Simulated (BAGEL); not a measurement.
# ZnCl2 (SMILES [Cl][Zn][Cl]) at B3LYP/6-31G(d) (density fitting with qzvpp-jkfit, spherical functions)

What is the energy change on altering one bond length of ZnCl2 at B3LYP/6-31G* (density fitting with qzvpp-jkfit, spherical functions)? 

The results are computed with BAGEL 1.2.2.

2 further runs of the same task are left out: 2 that didn't finish.

## (1) Starting point

ZnCl2 has 3 atoms, charge 0, and is taken as a singlet. SMILES: `[Cl][Zn][Cl]`. The shape comes from GFN2-xTB, which is rough for such elements, and wasn't checked as a minimum.

Bond lengths: Zn1–Cl2 2.145 Å, Zn1–Cl3 2.146 Å. Angles: Cl2–Zn1–Cl3 178.1°.

## (2) The energy at B3LYP/6-31G(d) (density fitting with qzvpp-jkfit, spherical functions)

Contents of job.json:

```json
{ "bagel": [

{
  "title": "molecule",
  "basis": "6-31gs.json",
  "df_basis": "qzvpp-jkfit",
  "angstrom": true,
  "geometry": [
    { "atom": "Zn", "xyz": [      -0.020200,      -0.011640,       0.000100 ] },
    { "atom": "Cl", "xyz": [      -0.007360,      -0.015790,       2.144600 ] },
    { "atom": "Cl", "xyz": [       0.027560,       0.027430,      -2.144700 ] }
  ]
},

{ "title": "ks", "xc_func": "b3lyp" },

{ "title": "print", "file": "orbitals.molden", "orbitals": true }

]}
```

The basis set 6-31G* is read from a file made from the Basis Set Exchange's data (not shown).

On the command line:

```sh
$ BAGEL_NUM_THREADS=1 BAGEL job.json > job.out
```

Output:

```text
* using 1 threads per process

  ===============================================================
  ===============================================================

  *** Geometry ***

  { "atom" : "Zn", "xyz" : [     -0.038172,     -0.021996,      0.000189 ] },
  { "atom" : "Cl", "xyz" : [     -0.013908,     -0.029839,      4.052707 ] },
  { "atom" : "Cl", "xyz" : [      0.052081,      0.051835,     -4.052896 ] },

  Number of auxiliary basis functions:      520

  Since a DF basis is specified, we compute 2- and 3-index integrals:
    o Being stored without compression. Storage requirement is 0.020 GB

  Number of basis functions:       70
  Number of electrons      :       64

    * METHOD: MOLECULE                             0.26

  *** Kohn-Sham DFT ***

    * Removing 3829 points whose weight is below 1.00e-10
    * Grid points: 40889

  === Nuclear Repulsion ===
   287.2746115609

       - DIIS with orbital gradients will be used.

  === KS iteration (b3lyp / 6-31gs.json) ===
      0      -2606.54586230          0.14907347           0.21
      1      -2472.72508804          0.17653819           0.20
      2      -2342.82974876          0.17112687           0.19
      3      -2690.49207070          0.11507051           0.20
      4      -2698.19447265          0.03260994           0.20
      5      -2671.13702084          0.14918175           0.20
      6      -2671.43008704          0.15014546           0.20
      7      -2699.27668689          0.02029513           0.20
      8      -2699.59637726          0.00234200           0.20
      9      -2699.59904861          0.00151973           0.20
     10      -2699.60043442          0.00047304           0.20
     11      -2699.60053347          0.00022309           0.20
     12      -2699.60057656          0.00002882           0.19
     13      -2699.60057699          0.00000218           0.20
     14      -2699.60057699          0.00000035           0.20
     15      -2699.60057699          0.00000016           0.20
     16      -2699.60057699          0.00000003           0.20
     17      -2699.60057699          0.00000001           0.20
     18      -2699.60057699          0.00000000           0.20
    * SCF iteration converged.

    * Permanent dipole moment:
           (    0.042292,     0.024375,    -0.001159) a.u.

    * METHOD: KS                                   3.88

    * METHOD: PRINT                                0.01

  ===============================================================
```

It took 4.5 s on 1 thread of Arm Neoverse V2, shared host; peak memory 0.2 GiB.

## (3) The distorted shape

Contents of dft.json:

```json
{ "bagel" : [

{
  "title" : "molecule",
  "basis" : "6-31gs.json",
  "df_basis" : "qzvpp-jkfit",
  "angstrom" : true,
  "geometry" : [
    { "atom" : "Zn", "xyz" : [      -0.034528,      -0.023361,       0.643546 ] },
    { "atom" : "Cl", "xyz" : [      -0.021688,      -0.027511,       2.788046 ] },
    { "atom" : "Cl", "xyz" : [       0.027560,       0.027430,      -2.144700 ] }
  ]
},

{ "title" : "ks", "xc_func" : "b3lyp" },

{ "title" : "print", "file" : "orbitals.molden", "orbitals" : true }

]}
```

The basis set 6-31G* is read from a file made from the Basis Set Exchange's data (not shown).

On the command line:

```sh
$ BAGEL_NUM_THREADS=1 BAGEL dft.json > dft.out
```

Output:

```text
* using 1 threads per process

  ===============================================================
  ===============================================================

  *** Geometry ***

  { "atom" : "Zn", "xyz" : [     -0.065248,     -0.044146,      1.216126 ] },
  { "atom" : "Cl", "xyz" : [     -0.040984,     -0.051988,      5.268643 ] },
  { "atom" : "Cl", "xyz" : [      0.052081,      0.051835,     -4.052896 ] },

  Number of auxiliary basis functions:      520

  Since a DF basis is specified, we compute 2- and 3-index integrals:
    o Being stored without compression. Storage requirement is 0.020 GB

  Number of basis functions:       70
  Number of electrons      :       64

    * METHOD: MOLECULE                             0.25

  *** Kohn-Sham DFT ***

    * Removing 3463 points whose weight is below 1.00e-10
    * Grid points: 41255

  === Nuclear Repulsion ===
   253.5973352352

       - DIIS with orbital gradients will be used.

  === KS iteration (b3lyp / 6-31gs.json) ===
      0      -2615.58998430          0.13336245           0.21
      1      -2450.64555068          0.15811575           0.19
      2      -2395.20900922          0.08747617           0.19
      3      -2491.17787364          0.19097342           0.19
      4      -2496.86119338          0.13346231           0.19
      5      -2497.36685104          0.13391897           0.20
      6      -2497.38229958          0.13492078           0.20
      7      -2574.07123595          0.15370636           0.20
      8      -2396.41306295          0.10467228           0.20
      9      -2610.51616440          0.09759589           0.19
     10      -2646.24806424          0.11835988           0.20
     11      -2617.58180955          0.10219539           0.19
     12      -2618.15491574          0.10902067           0.20
     13      -2618.01027986          0.10622770           0.20
     14      -2490.82487232          0.17222358           0.19
     15      -2675.32915259          0.13741471           0.19
[... 21 lines of this table left out ...]
     37      -2699.54460635          0.00000471           0.20
     38      -2699.54460635          0.00000445           0.20
     39      -2699.54460637          0.00000090           0.20
     40      -2699.54460637          0.00000030           0.20
     41      -2699.54460637          0.00000012           0.20
     42      -2699.54460637          0.00000003           0.20
     43      -2699.54460637          0.00000002           0.19
     44      -2699.54460637          0.00000000           0.20
    * SCF iteration converged.

    * Permanent dipole moment:
           (    0.060192,     0.039697,    -0.931003) a.u.

    * METHOD: KS                                   8.85

    * METHOD: PRINT                                0.01

  ===============================================================
```

Wall time 9.3 s (1 thread of Arm Neoverse V2, shared host); peak memory 0.2 GiB.

## (4) Results

Level: B3LYP/6-31G* (density fitting with qzvpp-jkfit, spherical functions).

| quantity | value |
| --- | --- |
| first shape: total energy | -2699.60058 Eh |
| first shape: dipole moment | 0.12 D |
| first shape: HOMO energy | -8.73 eV |
| first shape: LUMO energy | -2.31 eV |
| first shape: HOMO–LUMO gap | 6.42 eV |
| distorted shape: total energy | -2699.54461 Eh |
| distorted shape: dipole moment | 2.37 D |
| distorted shape: HOMO energy | -7.84 eV |
| distorted shape: LUMO energy | -4.08 eV |
| distorted shape: HOMO–LUMO gap | 3.76 eV |
| energy change with the Zn1–Cl3 bond stretched from 2.146 to 2.789 Å | 1.523 eV |

**Reading.** With the Zn1–Cl3 bond stretched from 2.146 to 2.789 Å the energy rises by 1.52 eV (147 kJ/mol). The first shape isn't relaxed at this level, so the change isn't measured from a minimum.
